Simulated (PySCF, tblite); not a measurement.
**C3H7BrSSi2: geometry, infrared bands and NMR shifts**

Wanted: the infrared bands and NMR shifts of C3H7BrSSi2 (`BrC1=C[SiH2]CS[SiH2]1`), by calculation.

Programs: tblite 0.8.0 and PySCF 2.14.0, with density-fitted response routines of our own. Each step states its level of theory. These are calculated values for one molecule in the gas phase, unless marked as measured. Atoms are numbered from 0 throughout.

## Step 1: The molecule as given

14 atoms, charge 0, multiplicity 1; geometry from: force field or distance geometry start.

Bonds of the start (Å): Br0–C1 1.93, C1–C2 1.30, C2–Si3 1.83, Si3–C4 1.85, C4–S5 1.81, S5–Si6 2.13, Si6–C1 1.83, C2–H7 1.10, Si3–H8 1.46, Si3–H9 1.49, C4–H10 1.11, C4–H11 1.10, Si6–H12 1.50, Si6–H13 1.48.

## Step 2: Relaxing the molecule with GFN2-xTB

Job settings and geometry (Å):

```
{"job": {"kind": "relax", "xc": "GFN2-xTB", "basis": "xTB"}, "charge": 0, "multiplicity": 1}
Br     2.763400     2.108600    -0.310300
C      1.271100     0.934900     0.018000
C      0.090200     1.472400     0.109100
Si    -1.388000     0.434800     0.416000
C     -1.404900    -1.032900    -0.704900
S     -0.048600    -2.115000    -0.205900
Si     1.620600    -0.853600     0.212800
H     -0.039400     2.555200    -0.013400
H     -2.586700     1.210000     0.117600
H     -1.499900     0.027200     1.844200
H     -2.360600    -1.600500    -0.656700
H     -1.233000    -0.722700    -1.747100
H      2.081200    -1.215600     1.591600
H      2.734200    -1.203100    -0.693000
```

Launch:

```bash
> OMP_NUM_THREADS=1 python probes_run.py task.json out
```

This one command runs all jobs of the session in turn.

The log of the run:

```text
step      E/eV     max force
  0    -564.71409    2.312
  1    -564.86796    0.963
  2    -564.91352    0.638
  3    -564.93997    0.535
  4    -564.97228    0.325
  5    -564.98444    0.267
  6    -564.99208    0.278
  7    -564.99794    0.245
  8    -565.00434    0.203
  9    -565.00940    0.139
 10    -565.01182    0.120
 11    -565.01280    0.079
 12    -565.01364    0.082
 13    -565.01460    0.082
 14    -565.01546    0.065
 15    -565.01610    0.063
 16    -565.01659    0.056
 17    -565.01708    0.068
 18    -565.01759    0.060
 19    -565.01801    0.045
 20    -565.01830    0.035
 21    -565.01853    0.038
 22    -565.01880    0.049
 23    -565.01915    0.056
 24    -565.01956    0.053
 25    -565.01993    0.045
 26    -565.02027    0.051
 27    -565.02066    0.063
 28    -565.02118    0.081
 29    -565.02182    0.079
 30    -565.02239    0.053
 31    -565.02280    0.051
 32    -565.02318    0.054
 33    -565.02372    0.079
 34    -565.02452    0.082
 35    -565.02539    0.076
 36    -565.02602    0.069
 37    -565.02644    0.075
 38    -565.02691    0.080
 39    -565.02766    0.093
 40    -565.02878    0.119
 41    -565.03018    0.109
 42    -565.03171    0.093
 43    -565.03334    0.090
 44    -565.03512    0.129
 45    -565.03721    0.134
 46    -565.03920    0.116
 47    -565.03884    0.155
 48    -565.04197    0.156
 49    -565.04307    0.119
 50    -565.04532    0.077
 51    -565.04638    0.095
 52    -565.04835    0.106
 53    -565.04995    0.103
 54    -565.05182    0.077
 55    -565.05322    0.091
 56    -565.05466    0.090
 57    -565.05607    0.132
 58    -565.05753    0.139
 59    -565.05845    0.170
 60    -565.06009    0.112
 61    -565.06099    0.056
 62    -565.06168    0.050
 63    -565.06219    0.054
 64    -565.06293    0.063
 65    -565.06346    0.053
 66    -565.06382    0.045
 67    -565.06409    0.038
 68    -565.06443    0.054
 69    -565.06478    0.050
 70    -565.06501    0.037
 71    -565.06514    0.025
 72    -565.06523    0.027
 73    -565.06536    0.036
 74    -565.06554    0.038
 75    -565.06575    0.030
 76    -565.06593    0.023
 77    -565.06605    0.026
 78    -565.06615    0.030
 79    -565.06628    0.029
 80    -565.06648    0.038
 81    -565.06676    0.041
 82    -565.06706    0.033
 83    -565.06731    0.031
 84    -565.06747    0.026
 85    -565.06758    0.022
 86    -565.06771    0.030
 87    -565.06786    0.037
 88    -565.06802    0.036
 89    -565.06816    0.024
 90    -565.06824    0.017
 91    -565.06830    0.018
 92    -565.06835    0.020
 93    -565.06839    0.017
 94    -565.06841    0.011
 95    -565.06843    0.010
 96    -565.06844    0.012
 97    -565.06846    0.012
 98    -565.06848    0.010
 99    -565.06849    0.006
```

Along the way: (not every step is listed)

```csv
step,energy from step 0 (eV),largest force (eV/Å)
0,0.0000,2.3119
1,-0.1539,0.9632
2,-0.1994,0.6381
3,-0.2259,0.5349
4,-0.2582,0.3251
5,-0.2703,0.2672
6,-0.2780,0.2778
7,-0.2838,0.2446
8,-0.2902,0.2029
16,-0.3025,0.0560
24,-0.3055,0.0534
32,-0.3091,0.0542
40,-0.3147,0.1188
48,-0.3279,0.1561
56,-0.3406,0.0896
64,-0.3488,0.0633
72,-0.3511,0.0266
80,-0.3524,0.0384
88,-0.3539,0.0355
94,-0.3543,0.0114
95,-0.3543,0.0102
96,-0.3543,0.0119
97,-0.3544,0.0124
98,-0.3544,0.0105
99,-0.3544,0.0058
```

Distances of close pairs at the start and the end, largest changes first:

```csv
bond,before (Å),after (Å),change (Å)
C1–Si6,1.833,1.890,+0.057
Si3–C4,1.847,1.903,+0.056
C2–Si3,1.832,1.888,+0.056
Si6–H12,1.498,1.453,-0.045
C4–S5,1.805,1.835,+0.030
Si3–H9,1.489,1.463,-0.026
C4–H10,1.113,1.087,-0.026
C1–C2,1.301,1.325,+0.025
```

The final coordinates are the input of the step that follows.

## Step 3: Infrared spectrum with GFN2-xTB

Job settings and geometry (Å):

```
{"job": {"kind": "ir", "xc": "GFN2-xTB", "basis": "xTB"}, "charge": 0, "multiplicity": 1}
Br     2.846797     2.026145     0.168384
C      1.251297     0.925850     0.189773
C      0.061979     1.501643     0.291430
Si    -1.578832     0.568469     0.291382
C     -1.310690    -1.128168    -0.527984
S     -0.030425    -2.106764     0.349989
Si     1.701067    -0.901702     0.019918
H     -0.002316     2.579976     0.384060
H     -2.532845     1.322345    -0.527671
H     -2.037301     0.377846     1.667909
H     -2.207621    -1.740399    -0.479358
H     -1.012956    -1.056998    -1.572275
H      2.640120    -1.282078     1.061616
H      2.211048    -1.086636    -1.339341
```

The log of the run:

```text
mode    cm-1     km/mol
  1      44.2      4.72
  2     116.5      2.16
  3     146.6      1.42
  4     151.2      0.60
  5     184.5      2.89
  6     223.7      1.07
  7     281.7      6.86
  8     286.9      2.94
  9     457.7     41.07
 10     488.1     64.22
 11     508.9     51.16
 12     536.1     14.44
 13     564.0     15.52
 14     585.6      5.02
 15     635.9     34.32
 16     672.1     69.35
 17     680.9    124.21
 18     719.7     17.34
 19     740.1    274.87
 20     748.3    229.70
 21     760.3    272.74
 22     791.7    138.13
 23     829.1     71.09
 24     834.1     94.39
 25    1063.7     17.19
 26    1167.4      1.56
 27    1241.3     64.90
 28    1439.2      5.29
 29    1613.5    141.79
 30    2247.0    317.35
 31    2261.9    143.74
 32    2272.3    275.98
 33    2357.9    165.63
 34    2983.6     15.48
 35    3015.5      3.09
 36    3021.6     21.48
```

Which atoms move in the most intense modes:

```csv
cm⁻¹,km/mol,atoms
740,274.9,"H12 44 %, H13 44 %"
748,229.7,"H8 35 %, H9 28 %"
760,272.7,C4 34 %
1614,141.8,"C1 51 %, C2 48 %"
2247,317.4,H8 96 %
2262,143.7,H13 93 %
2272,276.0,H9 94 %
2358,165.6,H12 97 %
```

## Step 4: Nuclear shieldings: PBE0/pcSseg-1

Same as in step 3 but for these lines:

```diff
@@ -1,2 +1,2 @@
-{"job": {"kind": "ir", "xc": "GFN2-xTB", "basis": "xTB"}, "charge": 0, "multiplicity": 1}
+{"job": {"kind": "nmr", "xc": "PBE0", "basis": "pcSseg-1"}, "charge": 0, "multiplicity": 1}
 Br     2.846797     2.026145     0.168384
```

With the program's defaults for keys left out, this is: GIAO PBE0/pcSseg-1 NMR shielding, non-relativistic, gas phase.

The log of the run:

```text
coarse grid: 59320 points
cycle   1  E = -3668.6842479693  dE = -5.445e-01  |g| = 7.559e-01  |ddm| = 3.756e+00
cycle   2  E = -3668.6710077955  dE =  1.324e-02  |g| = 5.399e-01  |ddm| = 8.203e-01
cycle   3  E = -3668.7057703205  dE = -3.476e-02  |g| = 2.588e-01  |ddm| = 7.003e-01
cycle   4  E = -3668.7230199619  dE = -1.725e-02  |g| = 6.524e-02  |ddm| = 2.915e-01
cycle   5  E = -3668.7239280501  dE = -9.081e-04  |g| = 1.559e-02  |ddm| = 6.600e-02
cycle   6  E = -3668.7239940678  dE = -6.602e-05  |g| = 3.928e-03  |ddm| = 2.225e-02
cycle   7  E = -3668.7239983150  dE = -4.247e-06  |g| = 1.346e-03  |ddm| = 6.612e-03
final grid: 119904 points
cycle   8  E = -3668.7240216479  dE =  2.775e-07  |g| = 1.690e-03  |ddm| = 4.203e-03
cycle   9  E = -3668.7240208536  dE =  7.943e-07  |g| = 2.372e-03  |ddm| = 5.518e-03
cycle  10  E = -3668.7240224415  dE = -1.588e-06  |g| = 2.644e-04  |ddm| = 3.167e-03
cycle  11  E = -3668.7240224597  dE = -1.826e-08  |g| = 2.901e-05  |ddm| = 2.717e-04
cycle  12  E = -3668.7240224599  dE = -2.001e-10  |g| = 1.266e-05  |ddm| = 4.272e-05
converged SCF energy = -3668.7240224599

GIAO shielding tensors (ppm)
atom      isotropic    diamagn.    paramagn.     s11        s22        s33       span
  0 Br    1804.213    3121.329   -1317.116   1145.540   1461.428   2805.672   1660.132
  1 C       29.174     257.297    -228.123    -78.065     45.887    119.701    197.767
  2 C       36.222     257.608    -221.386    -70.785     28.619    150.833    221.618
  3 Si     405.008     880.170    -475.162    385.458    398.585    430.980     45.522
  4 C      180.465     255.346     -74.881    170.180    179.265    191.950     21.770
  5 S      676.682    1057.796    -381.115    587.698    616.238    826.110    238.412
  6 Si     392.786     878.954    -486.168    363.094    381.098    434.167     71.073
  7 H       24.336      29.936      -5.600     21.564     22.373     29.071      7.508
  8 H       27.202      28.746      -1.543     23.509     24.731     33.367      9.858
  9 H       27.109      28.629      -1.521     24.155     24.775     32.397      8.242
 10 H       30.004      30.018      -0.013     23.781     27.637     38.595     14.813
 11 H       29.727      31.738      -2.011     24.293     27.963     36.926     12.633
 12 H       26.980      27.874      -0.894     22.698     26.252     31.990      9.292
 13 H       26.499      28.073      -1.574     21.875     26.263     31.360      9.485
```

Run time: 64 s. Hardware: 1 thread of Arm Neoverse N1, shared host; peak memory 0.84 GiB.

The references, computed at this level on geometries of the same kind, shield at (ppm): 1H TMS 31.72, 13C TMS 186.9, 29Si TMS 349.2, 33S CS2 504, 79Br HBr 2622. Their shielding less the atom's gives the shift. The references are single molecules in the gas phase. Atoms listed in one row are averaged.

```csv
atoms,environment,σ (ppm),δ (ppm),δ scaled to CDCl3
C1,fully substituted alkene carbon,29.2,157.8,137.2
C2,alkene CH,36.2,150.7,145.2
C4,sp3 CH2 bonded to S and Si,180.5,6.5,0.0
H7,hydrogen on an alkene CH,24.34,7.38,7.06
"H12, H13","hydrogen on a silicon bonded to C, S, in a 6-membered ring",26.74,4.98,–
"H8, H9","hydrogen on a silicon bonded to 2 C, in a 6-membered ring",27.16,4.56,–
"H10, H11",hydrogen on an sp3 CH2 bonded to S and Si,29.87,1.85,1.85
Br0,bromine bonded to C,1804,818,–
Si6,"silicon bonded to C, S, 2 H, in a 6-membered ring",392.8,-43.6,–
Si3,"silicon bonded to 2 C, 2 H, in a 6-membered ring",405.0,-55.8,–
S5,"sulfur bonded to C, Si, in a 6-membered ring",677,-173,–
```

The scaled column applies a straight-line fit of computed shieldings to shifts measured in CDCl3, with any fitted terms for Cl, Br or S neighbours (root-mean-square error 0.16 ppm for H, 1.9 ppm for C).

Charges from the same density, by scheme (e):

```csv
atoms,Mulliken,IAO,Hirshfeld,ESP fit
Br0,-0.11,-0.02,-0.03,-0.04
C1,-0.43,-0.30,-0.08,-0.28
C2,-0.28,-0.42,-0.14,-0.11
Si3,0.74,0.77,0.34,0.54
C4,-0.64,-0.62,-0.16,-0.47
S5,-0.27,-0.17,-0.09,-0.24
Si6,0.70,0.69,0.29,0.39
```

Mayer bond orders: Br0–C1 1.02, C1–C2 1.88, C2–Si3 0.86, Si3–C4 0.88, C4–S5 0.98, S5–Si6 0.98, Si6–C1 0.78.

Ring of atoms C1, C2, Si3, C4, S5, Si6: NICS(0) -1.5, NICS(1) -1.6, NICS(1)zz 4.9 ppm (means of both faces).

## Step 5: What came out

| quantity | value |
| --- | --- |
| strongest single infrared mode (GFN2-xTB) | 2247 cm⁻¹, 317 km/mol |
| zero-point energy (GFN2-xTB) | 52.4 kcal/mol |
| 13C shifts against TMS (PBE0/pcSseg-1) | 157.8, 150.7, 6.5 ppm |
| 1H shifts against TMS (PBE0/pcSseg-1, means over atoms taken as alike) | 7.38, 4.98, 4.56, 1.85 ppm |
| 79Br shifts against HBr (PBE0/pcSseg-1) | 818 ppm |
| 29Si shifts against TMS (PBE0/pcSseg-1) | -43.6, -55.8 ppm |
| 33S shifts against CS2 (PBE0/pcSseg-1) | -173 ppm |

What this shows: Over 99 steps the energy fell by 0.354 eV; of the close pairs, C1–Si6 changed most, 1.833 to 1.890 Å. All 36 modes are real, so the xTB geometry is a minimum. The strongest single mode, at 2247 cm⁻¹, moves mainly H8. Unscaled tight-binding wavenumbers are off by several per cent, some by more. Its intensities can rank the bands wrongly. C1 stands next to heavy halogen, whose spin-orbit shielding this run leaves out, so the computed shift lies too far downfield, most of all for carbon beside Br or I. H7 (hydrogen on an alkene CH) lies farthest downfield among hydrogen, at 7.38 ppm; olefinic region. At PBE0/pcSseg-1: The widest tensor belongs to Br0: span 1660 ppm, with a paramagnetic part of -1317 ppm. Spin-orbit coupling is left out, which matters for shieldings and couplings at and beside the heavy atoms.
